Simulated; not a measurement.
# Ca: which structure is lowest

2 trial structures of Ca are relaxed, then compared.

Method: DFT PBE, scalar-relativistic, plane waves, PAW.

### Step 1. The starting structure

The structure is monoclinic, space group C2/c (No. 15). The conventional cell has a = 8.053 Å, b = 4.803 Å, c = 10.660 Å, α = 90.00°, β = 102.17°, γ = 90.00°. Ca (site symmetry 1) has 1 Ca at 2.18 Å as nearest neighbours.

Structure file:

```
Ca
1.0
     4.02673   -2.40140    0.00000
     4.02673    2.40140    0.00000
    -2.24724    0.00000   10.42028
Ca
4
Direct
  0.96800 0.60200 0.09970
  0.39800 0.03200 0.40030
  0.03200 0.39800 0.90030
  0.60200 0.96800 0.59970
```

This is candidate A: F type (C2/c, No. 15).

### Step 2. Probe: one point at the start (candidate A)

Input file input.yaml:

```yaml
crystal:
  lattice:
    - [4.0267302318, -2.4013954837, 0.0]
    - [4.0267302318, 2.4013954837, 0.0]
    - [-2.2472376078, 0.0, 10.420284638]
  atoms:
    - { symbol: Ca, position: [0.968, 0.602, 0.0997] }
    - { symbol: Ca, position: [0.398, 0.032, 0.4003] }
    - { symbol: Ca, position: [0.032, 0.398, 0.9003] }
    - { symbol: Ca, position: [0.602, 0.968, 0.5997] }
basis:
  ecutwfc: 420
kpoints:
  mp_grid: { grid: [4, 4, 2] }
hamiltonian:
  xc: pbe
scf:
  occupations: { method: gaussian, width: 0.1 }
  lower_state_search: "off"
output:
  forces: true
  stress: true
  eigenvalues: true
```

Standard output, cut to the lines that bear on the results:

```text
[...]
SCF converged after 8 iterations
Free energy (F): -7259.455093 eV
[...]
E sigma→0 (E₀):  -7259.418983 eV
Entropy (-TS):   -0.072218 eV (-18.055 meV/atom)
Fermi energy:    3.454495 eV
[...]
--- Forces (eV/Å), atoms counted from 1 ---
  atom   1  Ca     0.31902486     2.09161003     6.22488673
  atom   2  Ca    -0.31902486     2.09161003    -6.22488673
  atom   3  Ca    -0.31902486    -2.09161003    -6.22488673
  atom   4  Ca     0.31902486    -2.09161003     6.22488673
[...]
--- Stress (GPa, compression-positive) ---
       -6.148812       0.000000       1.150329
        0.000000      -3.840517       0.000000
        1.150329       0.000000      18.791139
  P = ⅓ Tr σ = 2.9339 GPa (29.339 kbar)
--- Band table (eV; the first three rows and the last of 14) ---
[...]
```

It took 5.6 s on 1 thread of an Arm CPU, shared host; peak memory 0.38 GiB.

Read-out: pressure 2.9 GPa, largest force 6.57 eV/Å, gap on this mesh none (metal). With stress or forces this large, a rough relaxation on a coarse mesh goes ahead of the careful one.

### Step 3. A loose first relaxation (candidate A)

Edit input.yaml of step 2 so:

```diff
@@ -23 +23,6 @@
   eigenvalues: true
+relax:
+  adjacent_minimum: "off"
+  f_tol: 0.04
+  max_steps: 70
+  cell: { stress_tol: 0.4 }
```

Standard output:

```text
Warning: RAYON_NUM_THREADS=1 ignored (pool sized by the plan → 1); use --threads N
Engine: dft, aarch64-unknown-linux-gnu
Pseudopotentials: kind: paw
Pseudopotential: Ca, paw, valence charge 10, recommended cutoff 420 eV (normal), Ca.paw
Functional definition: PBE
  parameter kappa = 0.804
  parameter beta = 0.06672455060314922
  exchange = pbe_x(kappa = kappa, mu = beta*pi^2/3)
  correlation = pbe_c(beta = beta)
Crystal: 4 atoms, lattice volume = 201.524 Å³
Basis set: ecut = 420 eV, 3917 PW (Γ), exchange–correlation on 64×64×144 points (8 copies of the dense FFT grid, shifted against one another)
Bands: 24, of which v1, the nominal top of the filled ones, is band 20 counted from 1 (19 counted from 0)
Symmetry: 4 space group operations
Space group: C2/c (ITA 15), of the structure as read, at distance tolerance 5.9e-5 Å
k-points: 14 of 32
Non-local potential: Ca, projectors of the file, l = 0: 3, l = 1: 2, l = 2: 2
PAW form: soft (Blöchl's): semilocal exchange-correlation on the pseudo side does not see the compensation charge
PAW one-centre angular grid: Ca, 110 points (default); XC on 64 Gauss nodes
Initial density: superposition of atomic densities (neutral atoms: chi_scale 0, normalization atom), corrected by the library's trained network
Initial wavefunctions: pseudopotential atomic-orbital guess
Functional: x = pbe(κ = 0.804, μ = 0.2195149727645171), c = pbe(β = 0.06672455060314922)
SCF iter   1: F=—  HF=-7259.451549 eV  |F-HF|=—  |Δ(HF+E_count)|=         —  Δρ=6.30e-3  dr2=1.61e-1  ethr=1.77e-3  ⟨swp⟩=11.1  Hψ=4816  notcnv=0
automatic band count: the SCF goes on with 28 bands, as 24 were too few: the levels above may hold too much charge
preconditioner: auto → Kerker (q_TF=auto, 2.084 Å⁻¹)  [metal: Δε(μ)=0.013 eV  Ē_g=1.754 eV  σ=0.100 eV  W_gap=0.07  n_scr=34 (ndim 8)  ℏωp=7.4 eV  f_vac=0.000  D(μ)=14.05/eV (n_scr^D=154)]
SCF iter   2: F=—  HF=-7259.443034 eV  |F-HF|=—  |Δ(HF+E_count)|=   8.51e-3  Δρ=3.36e-3  dr2=3.00e-2  ethr=4.01e-4  ⟨swp⟩=2.6  Hψ=649  notcnv=0  defer=13
SCF iter   3: F=—  HF=-7259.451199 eV  |F-HF|=—  |Δ(HF+E_count)|=   8.17e-3  Δρ=1.40e-3  dr2=4.54e-3  ethr=7.50e-5  ⟨swp⟩=2.0  Hψ=432  notcnv=0  defer=13
SCF iter   4: F=—  HF=-7259.454798 eV  |F-HF|=—  |Δ(HF+E_count)|=   3.60e-3  Δρ=4.11e-4  dr2=6.02e-4  ethr=1.13e-5  ⟨swp⟩=2.0  Hψ=440  notcnv=0  defer=13
SCF iter   5: F=—  HF=-7259.454953 eV  |F-HF|=—  |Δ(HF+E_count)|=   1.55e-4  Δρ=1.30e-4  dr2=3.55e-5  ethr=1.50e-6  ⟨swp⟩=2.0  Hψ=442  notcnv=0  defer=13
SCF iter   6: F=—  HF=-7259.455091 eV  |F-HF|=—  |Δ(HF+E_count)|=   1.39e-4  Δρ=3.63e-5  dr2=3.89e-6  ethr=8.88e-8  ⟨swp⟩=2.0  Hψ=610  notcnv=0  defer=13
SCF iter   7: F=—  HF=-7259.455093 eV  |F-HF|=—  |Δ(HF+E_count)|=   1.17e-6  Δρ=9.85e-6  dr2=5.45e-7  ethr=9.73e-9  ⟨swp⟩=2.0  Hψ=440  notcnv=0  defer=13
SCF iter   8: F=-7259.455093 eV  HF=-7259.455093 eV  |F-HF|=1.87e-9  |Δ(HF+E_count)|=   3.08e-8  Δρ=2.48e-6  dr2=2.58e-8  ethr=2.50e-10  ⟨swp⟩=10.0  Hψ=1869  notcnv=0
SCF 1 converged in 8 iterations: F = -7259.455093 eV  dr2 = 2.58e-8
relax step   1: F+E_penalty+E_count = -7259.45509258 eV  Δ(F+E_penalty+E_count) = +0.000e0 eV  max|allowed force component| = 6.225e0 eV/Å  Δτ_max = 0.0000 Å  P = +2.934 GPa  Ω = 201.524 Å³  (8 SCF iters, dr2 threshold 1.00e-7 eV, accepted)
Crystal: 4 atoms, lattice volume = 183.270 Å³
Basis set: ecut = 420 eV, 3583 PW (Γ), exchange–correlation on 64×64×144 points (8 copies of the dense FFT grid, shifted against one another)
Bands: 28, of which v1, the nominal top of the filled ones, is band 20 counted from 1 (19 counted from 0)
Initial density: handed on by an earlier stage of this run
Initial wavefunctions: those handed on with the density
iter 1 solved again at ethr=2.06e-3 eV; its pass at ethr=3.10e-3 eV (dr2=8.22e-1 eV) is discarded
SCF iter   1: F=—  HF=-7263.412498 eV  |F-HF|=—  |Δ(HF+E_count)|=         —  Δρ=1.29e-2  dr2=8.12e-1  ethr=2.06e-3  ⟨swp⟩=1.0  Hψ=2844  notcnv=0
preconditioner: auto → Kerker (q_TF=auto, 2.117 Å⁻¹)  [metal: Δε(μ)=0.038 eV  Ē_g=2.170 eV  σ=0.100 eV  W_gap=0.21  n_scr=34 (ndim 8)  ℏωp=7.8 eV  f_vac=0.000  D(μ)=8.81/eV (n_scr^D=74)]
SCF iter   2: F=—  HF=-7263.247225 eV  |F-HF|=—  |Δ(HF+E_count)|=   1.65e-1  Δρ=7.44e-3  dr2=2.70e-1  ethr=2.03e-3  ⟨swp⟩=2.1  Hψ=504  notcnv=0
SCF iter   3: F=—  HF=-7263.174801 eV  |F-HF|=—  |Δ(HF+E_count)|=   7.24e-2  Δρ=9.17e-4  dr2=2.83e-3  ethr=6.74e-4  ⟨swp⟩=2.1  Hψ=559  notcnv=0
SCF iter   4: F=—  HF=-7263.174530 eV  |F-HF|=—  |Δ(HF+E_count)|=   2.71e-4  Δρ=2.71e-4  dr2=1.21e-4  ethr=7.08e-6  ⟨swp⟩=2.9  Hψ=703  notcnv=0
SCF iter   5: F=—  HF=-7263.174730 eV  |F-HF|=—  |Δ(HF+E_count)|=   2.00e-4  Δρ=7.98e-5  dr2=1.92e-5  ethr=3.03e-7  ⟨swp⟩=2.4  Hψ=666  notcnv=0
SCF iter   6: F=—  HF=-7263.174732 eV  |F-HF|=—  |Δ(HF+E_count)|=   1.98e-6  Δρ=1.97e-5  dr2=1.55e-6  ethr=4.80e-8  ⟨swp⟩=2.6  Hψ=642  notcnv=0
SCF iter   7: F=-7263.174732 eV  HF=-7263.174732 eV  |F-HF|=5.63e-9  |Δ(HF+E_count)|=   4.48e-8  Δρ=3.77e-6  dr2=2.41e-8  ethr=1.00e-9  ⟨swp⟩=8.3  Hψ=1737  notcnv=0
SCF 2 converged in 7 iterations: F = -7263.174732 eV  dr2 = 2.41e-8
relax step   2: F+E_penalty+E_count = -7263.17473217 eV  Δ(F+E_penalty+E_count) = -3.720e0 eV  max|allowed force component| = 2.965e0 eV/Å  Δτ_max = 0.1686 Å  P = +0.965 GPa  Ω = 183.270 Å³  energy of the carried Pulay correction = +7.241e-4 eV  (7 SCF iters, dr2 threshold 4.00e-7 eV, accepted)
Crystal: 4 atoms, lattice volume = 172.878 Å³
Basis set: ecut = 420 eV, 3391 PW (Γ), exchange–correlation on 64×64×144 points (8 copies of the dense FFT grid, shifted against one another)
iter 1 solved again at ethr=4.67e-4 eV; its pass at ethr=3.10e-3 eV (dr2=1.87e-1 eV) is discarded
SCF iter   1: F=—  HF=-7265.256592 eV  |F-HF|=—  |Δ(HF+E_count)|=         —  Δρ=6.17e-3  dr2=1.85e-1  ethr=4.67e-4  ⟨swp⟩=1.0  Hψ=2757  notcnv=0
preconditioner: auto → Kerker (q_TF=auto, 2.138 Å⁻¹)  [metal: Δε(μ)=0.008 eV  Ē_g=2.298 eV  σ=0.100 eV  W_gap=0.05  n_scr=34 (ndim 8)  ℏωp=8.0 eV  f_vac=0.000  D(μ)=9.19/eV (n_scr^D=84)]
SCF iter   2: F=—  HF=-7265.228027 eV  |F-HF|=—  |Δ(HF+E_count)|=   2.86e-2  Δρ=3.81e-3  dr2=7.08e-2  ethr=4.62e-4  ⟨swp⟩=1.1  Hψ=393  notcnv=0
SCF iter   3: F=—  HF=-7265.211440 eV  |F-HF|=—  |Δ(HF+E_count)|=   1.66e-2  Δρ=4.90e-4  dr2=1.20e-3  ethr=1.77e-4  ⟨swp⟩=2.0  Hψ=450  notcnv=0
SCF iter   4: F=—  HF=-7265.211240 eV  |F-HF|=—  |Δ(HF+E_count)|=   2.00e-4  Δρ=1.93e-4  dr2=1.05e-4  ethr=3.00e-6  ⟨swp⟩=2.6  Hψ=575  notcnv=0
SCF iter   5: F=—  HF=-7265.211389 eV  |F-HF|=—  |Δ(HF+E_count)|=   1.49e-4  Δρ=4.37e-5  dr2=6.82e-6  ethr=2.62e-7  ⟨swp⟩=2.0  Hψ=447  notcnv=0
SCF iter   6: F=-7265.211388 eV  HF=-7265.211387 eV  |F-HF|=9.07e-8  |Δ(HF+E_count)|=   1.19e-6  Δρ=1.25e-5  dr2=3.20e-7  ethr=1.00e-9  ⟨swp⟩=6.6  Hψ=2087  notcnv=0
SCF 3 converged in 6 iterations: F = -7265.211388 eV  dr2 = 3.20e-7
relax step   3: F+E_penalty+E_count = -7265.21138756 eV  Δ(F+E_penalty+E_count) = -2.037e0 eV  max|allowed force component| = 1.420e0 eV/Å  Δτ_max = 0.1262 Å  P = +0.839 GPa  Ω = 172.878 Å³  energy of the carried Pulay correction = +1.168e-3 eV  (6 SCF iters, dr2 threshold 4.00e-7 eV, accepted)
[... from here on, the SCF cycles and remarks between the steps are left out ...]
relax step   4: F+E_penalty+E_count = -7266.35187536 eV  Δ(F+E_penalty+E_count) = -1.140e0 eV  max|allowed force component| = 5.147e-1 eV/Å  Δτ_max = 0.1152 Å  P = +0.790 GPa  Ω = 168.049 Å³  energy of the carried Pulay correction = +1.383e-3 eV  (6 SCF iters, dr2 threshold 4.00e-7 eV, accepted)
relax step   5: F+E_penalty+E_count = -7266.94476516 eV  Δ(F+E_penalty+E_count) = -5.929e-1 eV  max|allowed force component| = 3.579e-1 eV/Å  Δτ_max = 0.1133 Å  P = +0.758 GPa  Ω = 165.307 Å³  energy of the carried Pulay correction = +1.507e-3 eV  (6 SCF iters, dr2 threshold 4.00e-7 eV, accepted)
relax step   6: F+E_penalty+E_count = -7267.31365478 eV  Δ(F+E_penalty+E_count) = -3.689e-1 eV  max|allowed force component| = 2.247e-1 eV/Å  Δτ_max = 0.1750 Å  P = +0.584 GPa  Ω = 164.871 Å³  energy of the carried Pulay correction = +1.527e-3 eV  (6 SCF iters, dr2 threshold 4.00e-7 eV, accepted)
relax step   7: F+E_penalty+E_count = -7267.46970040 eV  Δ(F+E_penalty+E_count) = -1.560e-1 eV  max|allowed force component| = 9.073e-2 eV/Å  Δτ_max = 0.1955 Å  P = +0.249 GPa  Ω = 166.906 Å³  energy of the carried Pulay correction = +1.435e-3 eV  (6 SCF iters, dr2 threshold 4.00e-7 eV, accepted)
relax step   8: F+E_penalty+E_count = -7267.51814853 eV  Δ(F+E_penalty+E_count) = -4.845e-2 eV  max|allowed force component| = 4.272e-2 eV/Å  Δτ_max = 0.2000 Å  P = -0.011 GPa  Ω = 168.855 Å³  energy of the carried Pulay correction = +1.347e-3 eV  (6 SCF iters, dr2 threshold 4.00e-7 eV, accepted)
relax step   9: F+E_penalty+E_count = -7267.55814783 eV  Δ(F+E_penalty+E_count) = -4.000e-2 eV  max|allowed force component| = 2.171e-2 eV/Å  Δτ_max = 0.1463 Å  P = -0.004 GPa  Ω = 168.562 Å³  energy of the carried Pulay correction = +1.360e-3 eV  (5 SCF iters, dr2 threshold 4.00e-7 eV, accepted)
relax step  10: F+E_penalty+E_count = -7267.51526568 eV  Δ(F+E_penalty+E_count) = +4.288e-2 eV  max|allowed force component| = 1.305e-1 eV/Å  Δτ_max = 0.1952 Å  P = +0.082 GPa  Ω = 167.080 Å³  energy of the carried Pulay correction = +1.427e-3 eV  (7 SCF iters, rejected (line search))
relax step  11: F+E_penalty+E_count = -7267.56149888 eV  Δ(F+E_penalty+E_count) = -3.351e-3 eV  max|allowed force component| = 7.800e-3 eV/Å  Δτ_max = 0.0297 Å  P = -0.014 GPa  Ω = 168.381 Å³  energy of the carried Pulay correction = +1.368e-3 eV  (7 SCF iters, accepted)
relax step  12: F+E_penalty+E_count = -7267.57880668 eV  Δ(F+E_penalty+E_count) = -1.731e-2 eV  max|allowed force component| = 7.802e-3 eV/Å  Δτ_max = 0.0000 Å  P = +0.143 GPa  Ω = 168.381 Å³  stress off target by 4.19e-1 GPa  SCF on the basis re-selected at this cell (its energy is not comparable with the rows above)  (5 SCF iters)
relax step  13: F+E_penalty+E_count = -7267.58337933 eV  Δ(F+E_penalty+E_count) = -4.573e-3 eV  max|allowed force component| = 7.226e-4 eV/Å  Δτ_max = 0.0133 Å  P = +0.025 GPa  Ω = 169.422 Å³  energy of the carried Pulay correction = -4.024e-5 eV  (4 SCF iters, dr2 threshold 4.00e-7 eV, accepted)
Basis set: ecut = 420 eV, 3359 PW (Γ), exchange–correlation on 54×54×192 points (8 copies of the dense FFT grid, shifted against one another)
iter 1 solved again at ethr=3.10e-7 eV; its pass at ethr=3.10e-3 eV (dr2=1.24e-4 eV) is discarded
SCF iter   1: F=—  HF=-7267.583358 eV  |F-HF|=—  |Δ(HF+E_count)|=         —  Δρ=1.56e-5  dr2=1.89e-7  ethr=3.10e-7  ⟨swp⟩=3.4  Hψ=2996  notcnv=0
preconditioner: auto → Kerker (q_TF=auto, 2.145 Å⁻¹)  [metal: Δε(μ)=0.042 eV  Ē_g=2.515 eV  σ=0.100 eV  W_gap=0.23  n_scr=32 (ndim 8)  ℏωp=8.1 eV  f_vac=0.000  D(μ)=2.84/eV (n_scr^D=6)]
SCF iter   2: F=—  HF=-7267.583424 eV  |F-HF|=—  |Δ(HF+E_count)|=   6.65e-5  Δρ=8.46e-6  dr2=7.12e-8  ethr=4.72e-10  ⟨swp⟩=2.0  Hψ=653  notcnv=0
SCF iter   3: F=—  HF=-7267.583424 eV  |F-HF|=—  |Δ(HF+E_count)|=   7.91e-8  Δρ=1.36e-6  dr2=4.83e-9  ethr=1.78e-10  ⟨swp⟩=2.9  Hψ=684  notcnv=0
SCF iter   4: F=-7267.583424 eV  HF=-7267.583424 eV  |F-HF|=3.26e-10  |Δ(HF+E_count)|=  6.18e-10  Δρ=4.97e-7  dr2=3.13e-10  ethr=6.40e-12  ⟨swp⟩=6.9  Hψ=1639  notcnv=0
SCF 14 converged in 4 iterations: F = -7267.583424 eV  dr2 = 3.13e-10
relax step  14: F+E_penalty+E_count = -7267.58342433 eV  Δ(F+E_penalty+E_count) = -4.500e-5 eV  max|allowed force component| = 7.090e-4 eV/Å  Δτ_max = 0.0000 Å  P = +0.025 GPa  Ω = 169.422 Å³  stress off target by 7.83e-2 GPa  SCF on the basis re-selected at this cell (its energy is not comparable with the rows above)  (4 SCF iters)
basis re-selected at this cell: Δ(F+E_penalty+E_count) = -4.500e-5 eV, ΔP = +0.000 GPa vs the last step (what re-selecting the basis moved, of the pressure what is left beyond the Pulay correction that the steps carried, after the strain that the cell walked since its last selection, with what the two solves' SCF thresholds leave and, on support functions, any second-order correction that the steps lacked; it is no measure of the basis error at this ecutwfc). The dense FFT grid was sized anew with the basis: this SCF ran on 27×27×96 points, the steps before it on 27×27×90, so part of this shift can come from that change (see relax.cell in the input reference). This SCF's stress stands 7.83e-2 GPa from its target on what of the cell is left free (relax.cell.stress_tol is 4.00e-1 GPa) and its largest allowed force component is 7.09e-4 eV/Å (relax.f_tol is 4.00e-2 eV/Å): within both
SCF converged after 4 iterations
Free energy (F): -7267.583424 eV
Harris-Foulkes:  -7267.583424 eV  (|F-HF|=3.26e-10)
Internal energy: -7267.569212 eV  (E = F + TS)
E sigma→0 (E₀):  -7267.576318 eV
Entropy (-TS):   -0.014213 eV (-3.553 meV/atom)
Fermi energy:    4.925046 eV
--- Per-component energies (eV) ---
  E_band       = -703.654491
  E_kinetic    = 1101.224143
  E_local      = -3397.192755  (includes V_loc(G=0)·N_el)
  E_nonlocal   = 254.515917
  E_hartree    = 1136.473051
  E_xc         = -543.418381
  E_vxc        = -677.318018  (∫ρ·V_xc dr)
  E_paw        = -3432.929591  (= ΣΔE_a)
  E_vpaw       = -257.829758  (= ΣTr[D̂ρ^β])
  E_aug_tail   = -0.000024  (compensation charges beyond the density's cutoff)
  E_ewald      = -2386.241571
  E_smearing   = -0.014213  (= −TS)
  E_closure    = -0.000000  (closes the sum)
  Σ components = -7267.583424   (vs F -7267.583424, Δ=0.00e0)
--- Forces (eV/Å), atoms counted from 1 ---
  atom   1  Ca    -0.00070901    -0.00036746    -0.00004314
  atom   2  Ca     0.00070901    -0.00036746     0.00004314
  atom   3  Ca     0.00070901     0.00036746     0.00004314
  atom   4  Ca    -0.00070901     0.00036746    -0.00004314
  max |Σ_I F_I| component: 1.08e-19 eV/Å
--- Stress (GPa, compression-positive) ---
       -0.010019      -0.000000      -0.077110
       -0.000000       0.076298       0.000000
       -0.077110       0.000000       0.008810
  P = ⅓ Tr σ = 0.0250 GPa (0.250 kbar)
--- Band table (eV; the first three rows and the last of 14) ---
  k-point 0: bands = ["-37.1558", "-37.1493", "-37.1493", "-37.1428", "-18.1998", "-18.1335", "-18.1334", "-18.0919", "-18.0882", "-18.0821", "-18.0820", "-18.0798", "-18.0797", "-18.0723", "-18.0713", "-18.0660", "0.9000", "1.9084", "1.9085", "3.9143", "4.7323", "6.3073", "6.3076", "7.1172", "7.1239", "7.1899", "7.2411", "7.2538"]
  k-point 1: bands = ["-37.1539", "-37.1539", "-37.1447", "-37.1447", "-18.1805", "-18.1805", "-18.0890", "-18.0890", "-18.0859", "-18.0859", "-18.0858", "-18.0858", "-18.0751", "-18.0751", "-18.0738", "-18.0738", "1.1622", "1.1622", "2.9997", "2.9997", "5.4887", "5.4887", "6.9412", "6.9412", "7.2013", "7.2013", "7.2078", "7.2078"]
  k-point 2: bands = ["-37.1494", "-37.1462", "-37.1434", "-37.1402", "-18.1730", "-18.1608", "-18.1565", "-18.1400", "-18.1279", "-18.1069", "-18.1034", "-18.0991", "-18.0957", "-18.0867", "-18.0824", "-18.0788", "1.8390", "2.4721", "3.0292", "4.4710", "5.1665", "5.8651", "6.0696", "6.1581", "6.4499", "6.6006", "7.0119", "7.3153"]
  k-point 13: bands = ["-37.1421", "-37.1421", "-37.1386", "-37.1386", "-18.1973", "-18.1973", "-18.1890", "-18.1890", "-18.1239", "-18.1239", "-18.1181", "-18.1181", "-18.0964", "-18.0964", "-18.0953", "-18.0953", "3.9642", "3.9642", "4.3559", "4.3559", "4.9159", "4.9159", "5.4971", "5.4971", "6.0014", "6.0014", "6.8573", "6.8573"]
--- Relaxed structure (12 steps of the walk, 11 accepted, 2 SCFs on fresh bases) ---
  F+E_penalty+E_count = -7267.58342433 eV   max|allowed force component| = 7.090e-4 eV/Å   (the final SCF, on the basis selected at the relaxed cell)
  cell:  # Å, volume = 169.4220 Å³
    - [3.3608893075457864, -1.9538216350188418, -0.38393738481890605]
    - [3.3608893075457864, 1.9538216350188418, -0.38393738481890605]
    - [-2.869189892412433, 0.0, 13.228093366406574]
  atoms:
    - { symbol: Ca, position: [0.7498751820626653, 0.7503991138169325, 0.12500329668992416] }
    - { symbol: Ca, position: [0.2496008861830673, 0.2501248179373343, 0.37499670331007573] }
    - { symbol: Ca, position: [0.2501248179373343, 0.24960088618306733, 0.8749967033100754] }
    - { symbol: Ca, position: [0.7503991138169325, 0.7498751820626655, 0.6250032966899239] }
```

It took 65 s on 1 thread of an Arm CPU, shared host; peak memory 0.4 GiB.

Relaxation path:

| step | E - E(step 1) (eV/cell) | largest force component (eV/Å) | pressure (GPa) | volume (Å³) |
| --- | --- | --- | --- | --- |
| 1 | 0.0000 | 6.2249 | 2.93 | 201.52 |
| 2 | -3.7196 | 2.9651 | 0.96 | 183.27 |
| 3 | -5.7563 | 1.4199 | 0.84 | 172.88 |
| 4 | -6.8968 | 0.5147 | 0.79 | 168.05 |
| 5 | -7.4897 | 0.3579 | 0.76 | 165.31 |
| 6 | -7.8586 | 0.2247 | 0.58 | 164.87 |
| 7 | -8.0146 | 0.0907 | 0.25 | 166.91 |
| 8 | -8.0631 | 0.0427 | -0.01 | 168.86 |
| 9 | -8.1031 | 0.0217 | 0.00 | 168.56 |
| 10 | -8.0602 | 0.1305 | 0.08 | 167.08 |
| 11 | -8.1064 | 0.0078 | -0.01 | 168.38 |
| 12 | -8.1237 | 0.0078 | 0.14 | 168.38 |
| 13 | -8.1283 | 0.0007 | 0.03 | 169.42 |
| 14 | -8.1283 | 0.0007 | 0.03 | 169.42 |

Step 1 is the start. Steps 12, 14 each repeat the geometry before them on a plane-wave basis chosen anew, so the energy can jump there without any move. The walk judges its steps with a correction for the finite basis (Pulay term) that this column leaves out, so accepted steps can climb here and lower ones be refused.

Lengths and angles in the start's conventional setting:

|  | before | after | change |
| --- | --- | --- | --- |
| a (Å) | 8.053 | 6.765 | -16.0 % |
| b (Å) | 4.803 | 3.908 | -18.6 % |
| c (Å) | 10.660 | 13.536 | +27.0 % |
| β (°) | 102.17 | 108.75 | +6.4 % |
| volume (Å³/atom) | 50.38 | 42.36 | -15.9 % |
| shortest distance (Å) | 2.178 | 3.906 | +79.3 % |
| space group (0.01 Å) | C2/c | Immm | changed |

Forces and stress were held to the start's 4 operations: a distortion of lower symmetry was not tested.

### Step 4. Coarse relaxation (candidate A)

Input file input.yaml:

```yaml
crystal:
  lattice:
    - [-1.953821635, 1.9705969462, 2.7502181051]
    - [1.953821635, -1.9705969462, 2.7502181051]
    - [1.953821635, 1.9705969462, -2.7502181051]
  atoms:
    - { symbol: Ca, position: [0.5, 0.5, 0.0] }
basis:
  ecutwfc: 420
kpoints:
  mp_grid: { grid: [6, 6, 6] }
hamiltonian:
  xc: pbe
scf:
  occupations: { method: gaussian, width: 0.1 }
  lower_state_search: "off"
output:
  forces: true
  stress: true
  eigenvalues: true
relax:
  adjacent_minimum: "off"
  f_tol: 0.04
  max_steps: 70
  cell: { stress_tol: 0.4 }
```

Standard output, cut to the lines that bear on the results:

```text
Warning: RAYON_NUM_THREADS=1 ignored (pool sized by the plan → 1); use --threads N
[...]
[... 3 set-up lines as earlier in the session ...]
[...]
Crystal: 1 atoms, lattice volume = 42.356 Å³
Basis set: ecut = 420 eV, 869 PW (Γ), exchange–correlation on 54×54×54 points (8 copies of the dense FFT grid, shifted against one another)
[...]
--- Relaxed structure (1 steps of the walk, 1 accepted, 1 SCFs on fresh bases) ---
  F+E_penalty+E_count = -1816.84047284 eV   max|allowed force component| = 0.000e0 eV/Å   (the final SCF, on the basis selected at the relaxed cell)
  cell:  # Å, volume = 42.3555 Å³
    - [-1.953821635, 1.9705969462, 2.7502181051]
    - [1.953821635, -1.9705969462, 2.7502181051]
    - [1.953821635, 1.9705969462, -2.7502181051]
  atoms:
    - { symbol: Ca, position: [0.49999999999999994, 0.49999999999999994, 0.0] }
```

Wall time 2.9 s (1 thread of an Arm CPU, shared host); peak memory 0.28 GiB.

Step by step:

| step | E - E(step 1) (eV/cell) | largest force component (eV/Å) | pressure (GPa) | volume (Å³) |
| --- | --- | --- | --- | --- |
| 1 | 0.0000 | 0.0000 | -0.17 | 42.36 |
| 2 | 0.0000 | 0.0000 | -0.17 | 42.36 |

Step 1 is the start. Step 2 repeats the geometry before it on a plane-wave basis chosen anew for that cell, so its energy need not be comparable with the rows above.

Lengths and angles in the start's conventional setting:

|  | before | after | change |
| --- | --- | --- | --- |
| a (Å) | 3.908 | 3.908 | 0.0 % |
| b (Å) | 3.941 | 3.941 | 0.0 % |
| c (Å) | 5.500 | 5.500 | 0.0 % |
| volume (Å³/atom) | 42.36 | 42.36 | 0.0 % |
| shortest distance (Å) | 3.907 | 3.907 | 0.0 % |
| space group (0.01 Å) | Immm | Immm | same |

The run keeps the 8 symmetry operations of the start, so it could not have lowered the symmetry.

(Part 1 of 3 ends here.)
